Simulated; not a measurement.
# I (sc type): how the settings move a single-point run

Question: which choices in the input matter for I (sc type)?

Method: reference: DFT, LDA, all-electron PAW with datasets made for the crystal, scalar-relativistic.

1 further run of the same task is left out (it didn't finish). Runs told in other sessions of the task aren't counted.

## 1. The system as given

It takes space group Pm-3m (No. 221, cubic). Conventional cell: a = 2.940 Å, b = 2.940 Å, c = 2.940 Å, α = 90.00°, β = 90.00°, γ = 90.00°. I (site symmetry m-3m) has 6 I at 2.94 Å in its first shell of neighbours.

As a file:

```xyz
1
Lattice="2.9402 0.0000 0.0000 0.0000 2.9402 0.0000 0.0000 0.0000 2.9402" Properties=species:S:1:pos:R:3 pbc="T T T"
I     0.0000    0.0000    0.0000
```

## 2. Reference

input.yaml

```yaml
crystal:
  lattice:
    - [2.9401604406, 0.0, 0.0]
    - [0.0, 2.9401604406, 0.0]
    - [0.0, 0.0, 2.9401604406]
  atoms:
    - { symbol: I, position: [0.0, 0.0, 0.0] }
kpoints:
  mp_grid: { grid: [13, 13, 13] }
scf:
  occupations: { method: fermi_dirac, width: 0.05 }
hamiltonian:
  xc: lda
  pseudopotentials: { kind: all_electron, datasets: crystal }
output:
  forces: true
  stress: true
  eigenvalues: true
```

On the command line:

```
$ dft run input.yaml --threads 1 --pin off --max-ram 2048MiB --backend cpu --events-out ev --progress --plain --runs-dir out
```

Excerpt of the output:

```text
[...]
Basis set: ecut = 180 eV, 147 PW (Γ)
[...]
k-points: 84 of 2197
[...]
SCF iter   1: F=—  HF=-193483.896255 eV  |F-HF|=—  |Δ(HF+E_count)|=         —  Δρ=1.07e-2  dr2=4.49e-2  ethr=5.54e-4  ⟨swp⟩=5.1  Hψ=5307  notcnv=0
preconditioner: auto → none  [metal: Δε(μ)=0.076 eV  Ē_g=15.075 eV  σ=0.050 eV  W_gap=0.34  n_scr=6 (ndim 8)  ℏωp=19.5 eV  f_vac=0.000  D(μ)=0.61/eV (n_scr^D=0)  sad-step TF]
SCF iter   2: F=—  HF=-193483.876162 eV  |F-HF|=—  |Δ(HF+E_count)|=   2.01e-2  Δρ=6.51e-3  dr2=1.76e-2  ethr=5.54e-4  ⟨swp⟩=2.6  Hψ=1372  notcnv=0  defer=5
[...]
SCF iter   5: F=—  HF=-193483.866110 eV  |F-HF|=—  |Δ(HF+E_count)|=   1.22e-5  Δρ=3.18e-5  dr2=1.56e-7  ethr=1.62e-7  ⟨swp⟩=2.1  Hψ=992  notcnv=0  defer=1
SCF iter   6: F=-193483.866110 eV  HF=-193483.866110 eV  |F-HF|=1.00e-8  |Δ(HF+E_count)|=   5.93e-7  Δρ=3.83e-6  dr2=5.55e-9  ethr=2.22e-9  ⟨swp⟩=3.0  Hψ=1123  notcnv=0  defer=1
[...]
SCF converged after 6 iterations
Free energy (F): -193483.866109 eV
[...]
E sigma→0 (E₀):  -193483.863715 eV
[...]
Fermi energy:    16.724797 eV
[...]
  P = ⅓ Tr σ = 34.1572 GPa (341.572 kbar)
[...]
```

It took 2.6 s on 1 thread of Arm Neoverse V2, shared host; peak memory 0.3 GiB.

## 3. Changing settings: occupations.width 0.001, n_extra_bands 16, dispersion d3bjatm

input.yaml, as its differences from that of step 2:

```diff
@@ -10,3 +10,4 @@
 scf:
-  occupations: { method: fermi_dirac, width: 0.05 }
+  occupations: { method: fermi_dirac, width: 0.001 }
+  n_extra_bands: 16
 hamiltonian:
@@ -14,2 +15,3 @@
   pseudopotentials: { kind: all_electron, datasets: crystal }
+  dispersion: d3bjatm
 output:
```

On the command line:

```
$ dft run input.yaml --threads 1 --pin off --max-ram 2048MiB --backend cpu --events-out ev --progress --plain --runs-dir out
```

What it wrote:

```text
Warning: the engine holds no damping parameters fitted to this dispersion correction and functional, so the run takes those fitted to pbe (hamiltonian.dispersion, under Limitations)
hamiltonian.pseudopotentials.datasets: crystal makes datasets for this crystal and solves the spheres of its atoms anew in each pass: cutoff 180.0 eV, the density's 720.0 eV; for an error of 0.50 meV an atom under PBE, 0.5 meV for the cell; an energy difference from a run of another recipe may be off by several times the error for the cell, under r2SCAN by more, where some 0.1 meV an atom stays at smaller errors; I in spheres of 1.376 Å, 7 of its electrons in bands, 10 on its site; only band paths and densities of states list, in semicore columns, the levels of the semicore shells that are solved separately: 4d of I
scf.n_extra_bands = 16 over 4 filled bands (N_el = 7.0): the run solves 20 bands
Engine: dft
Pseudopotentials: kind: all_electron
Pseudopotential: I, paw, valence charge 17, recommended cutoff 180 eV (normal), Koelling and Harmon's equation, gaussian nucleus
Functional definition: SPW92
  exchange = slater_x
  correlation = pw_c
Crystal: 1 atoms, lattice volume = 25.416 Å³
Basis set: ecut = 180 eV, 147 PW (Γ)
Bands: 20, of which v1, the nominal top of the filled ones, is band 4 counted from 1 (3 counted from 0)
Symmetry: 48 space group operations
Space group: Pm-3m (ITA 221), of the structure as read, at distance tolerance 2.9e-5 Å
k-points: 84 of 2197
Non-local potential: I, projectors of the file, l = 0: 1, l = 1: 1
PAW form: soft (Blöchl's): semilocal exchange-correlation on the pseudo side does not see the compensation charge
PAW one-centre angular grid: I, 110 points (default); XC on its mesh's 1859 points in the sphere
Initial density: superposition of atomic densities (neutral atoms: chi_scale 0, normalization atom)
Initial wavefunctions: pseudopotential atomic-orbital guess
Functional: x = slater, c = lda
iter 1 solved again at ethr=5.56e-4 eV; its pass at ethr=1.00e-1 eV (dr2=3.89e-2 eV) is discarded
SCF iter   1: F=—  HF=-193484.385606 eV  |F-HF|=—  |Δ(HF+E_count)|=         —  Δρ=1.06e-2  dr2=4.42e-2  ethr=5.56e-4  ⟨swp⟩=4.2  Hψ=11232  notcnv=0
preconditioner: auto → none  [insulator: Δε(μ)=0.017 eV  Ē_g=27.150 eV  σ=0.001 eV  W_gap=0.73  n_scr=6 (ndim 8)  ℏωp=19.5 eV  f_vac=0.000  D(μ)=4.31/eV (n_scr^D=80)  ε∞_Penn≈1.5]
SCF iter   2: F=—  HF=-193484.361047 eV  |F-HF|=—  |Δ(HF+E_count)|=   2.46e-2  Δρ=3.56e-3  dr2=4.16e-3  ethr=5.56e-4  ⟨swp⟩=2.9  Hψ=3503  notcnv=0  defer=7
iter 3 solved again at ethr=1.51e-7 eV; its pass at ethr=5.94e-5 eV (dr2=1.06e-5 eV) is discarded
SCF iter   3: F=—  HF=-193484.355774 eV  |F-HF|=—  |Δ(HF+E_count)|=   5.27e-3  Δρ=3.16e-4  dr2=1.24e-5  ethr=1.51e-7  ⟨swp⟩=3.8  Hψ=8349  notcnv=0  defer=35
SCF iter   4: F=—  HF=-193484.355635 eV  |F-HF|=—  |Δ(HF+E_count)|=   1.39e-4  Δρ=7.06e-5  dr2=6.22e-7  ethr=1.51e-7  ⟨swp⟩=3.3  Hψ=3583  notcnv=0  defer=11
SCF iter   5: F=—  HF=-193484.355619 eV  |F-HF|=—  |Δ(HF+E_count)|=   1.54e-5  Δρ=2.92e-5  dr2=3.26e-7  ethr=8.88e-9  ⟨swp⟩=3.2  Hψ=3199  notcnv=0  defer=5
SCF iter   6: F=-193484.355619 eV  HF=-193484.355619 eV  |F-HF|=2.91e-9  |Δ(HF+E_count)|=   2.04e-7  Δρ=2.27e-6  dr2=1.22e-9  ethr=4.66e-9  ⟨swp⟩=2.3  Hψ=2180  notcnv=0  defer=9
WARN: these bands are not tested for levels that they lack, and near the highest can lack one: the solve that tests them failed, or wasn't made (the spheres' strengths were taken in part, or their charges not read)
1196 of the run's printed levels, from 17.35 eV on, may lie off, as they stand: their residual norms reach 45 eV (residual_norms_ev in the JSON report holds each one's)
SCF 1 converged in 6 iterations: F = -193484.355619 eV  dr2 = 1.22e-9
  Residual-converged pass: ⟨swp⟩=3.0  Hψ=2255  notcnv=0  max |occ|·‖R‖ = 3.4e-6 eV (tolerance 3.7e-6 eV)  dr2=1.22e-9  dr2_onsite=8.63e-9  max |Δocc| = 1.6e-13
SCF converged after 6 iterations
Free energy (F): -193484.355619 eV
Harris-Foulkes:  -193484.355619 eV  (|F-HF|=2.91e-9)
Internal energy: -193484.355606 eV  (E = F + TS)
E sigma→0 (E₀):  -193484.355613 eV
Entropy (-TS):   -0.000013 eV (-0.013 meV/atom)
Past the cutoff: the bands carry plane waves up to 1.75 times it, of which those up to 1.5 times it add -0.000171 eV an atom, each by itself; the spheres take 0.000050 eV an atom off the energy for waves past 1.75 times it
By the cutoff:   a pressure is off by up to 0.005 GPa (1.2 times the spheres' own share and the shells' term, over an atom's volume, and 0.004 GPa: a bound that held against runs at twice the plane waves)
Past the cutoffs: a stress includes 0.0001 GPa for waves and charges beyond them, in addition to the slope of what the spheres take
In the spheres:  the bands' charges fall short by 6.7e-8 e at most (sound up to 1e-3), those of shells solved beside the bands by 1.8e-7 e (sound up to 5e-4)
Fermi energy:    16.736280 eV
--- Per-component energies (eV) ---
  The terms above E_closure are by the made datasets' own strengths, without shells solved beside the bands.
--- Forces (eV/Å), atoms counted from 1 ---
  atom   1  I      0.00000000    -0.00000000     0.00000000
  max |Σ_I F_I| component: 1.64e-32 eV/Å
--- Stress (GPa, compression-positive) ---
       31.077495      -0.000000       0.000000
       -0.000000      31.077495       0.000000
        0.000000       0.000000      31.077495
  P = ⅓ Tr σ = 31.0775 GPa (310.775 kbar)
  It holds what live shells' own plane waves past their cutoff add
--- Band table (eV; the first three rows and the last of 84) ---
  k-point 0: bands = ["-1.1395", "16.1936", "16.1936", "16.1936", "21.0664", "21.6809", "21.6809", "22.6889", "33.0293", "33.0293", "33.0293", "35.6893", "35.6893", "35.6893", "36.9785", "36.9785", "36.9785", "40.2300"]
  k-point 1: bands = ["-1.0536", "15.2312", "16.2715", "16.2715", "21.7576", "22.2446", "23.3373", "23.7613", "32.9847", "33.9086", "33.9086", "34.3022", "34.3022", "34.9477", "37.0302", "37.4166", "37.4166", "40.1980"]
  k-point 2: bands = ["-0.8008", "13.3773", "16.4967", "16.4967", "21.9855", "22.6520", "25.5258", "28.8366", "31.8975", "32.1085", "32.1085", "33.2114", "34.4704", "34.4704", "37.1878", "38.6912", "38.6912", "40.8443"]
  k-point 83: bands = ["5.5638", "11.1842", "11.1842", "11.2662", "19.6590", "19.8462", "19.8462", "23.0927", "29.9195", "33.9820", "33.9820", "38.5109", "38.5109", "39.0009", "40.3732", "40.3732", "42.3034", "44.1051"]
```

Wall time 4.2 s (1 thread of Arm Neoverse V2, shared host); peak memory 0.31 GiB.

The energy moves by -491.9 meV/atom, nearly all of it the dispersion term itself (-492.0 meV/atom); that offset belongs to the model and is no gain or loss of stability; the pressure goes from 34.2 to 31.1 GPa. The damping parameters are borrowed, as the log notes.

## 4. All runs together

```
                                                             run     ending                                                   energy change  pressure (GPa)  gap (eV)  force (eV/Å)  cycles   time
                                                       reference  converged                                                               0            34.2      0.00          0.00       6  2.6 s
1: occupations.width 0.001, n_extra_bands 16, dispersion d3bjatm  converged  -491.9 meV/atom (σ→0) (dispersion and other settings together)            31.1      0.00          0.00       6  4.2 s
```

Residual by cycle in the longest SCF loop of each run; runs are numbered as in the table. The quantity is the density residual dr2, in eV.

```
cycle  reference    run 1
    1     0.0449   0.0442
    2     0.0176  0.00416
    3     1.1e-4   1.2e-5
    4     1.1e-5   6.2e-7
    5     1.6e-7   3.3e-7
    6     5.6e-9   1.2e-9
```

**Reading.** The energy moves by -491.9 meV/atom, nearly all of it the dispersion term itself (-492.0 meV/atom); that offset belongs to the model and is no gain or loss of stability; the pressure goes from 34.2 to 31.1 GPa. The damping parameters are borrowed, as the log notes. The structure is not at rest: the sound run finds 34 GPa, so these are no properties of the relaxed crystal. 
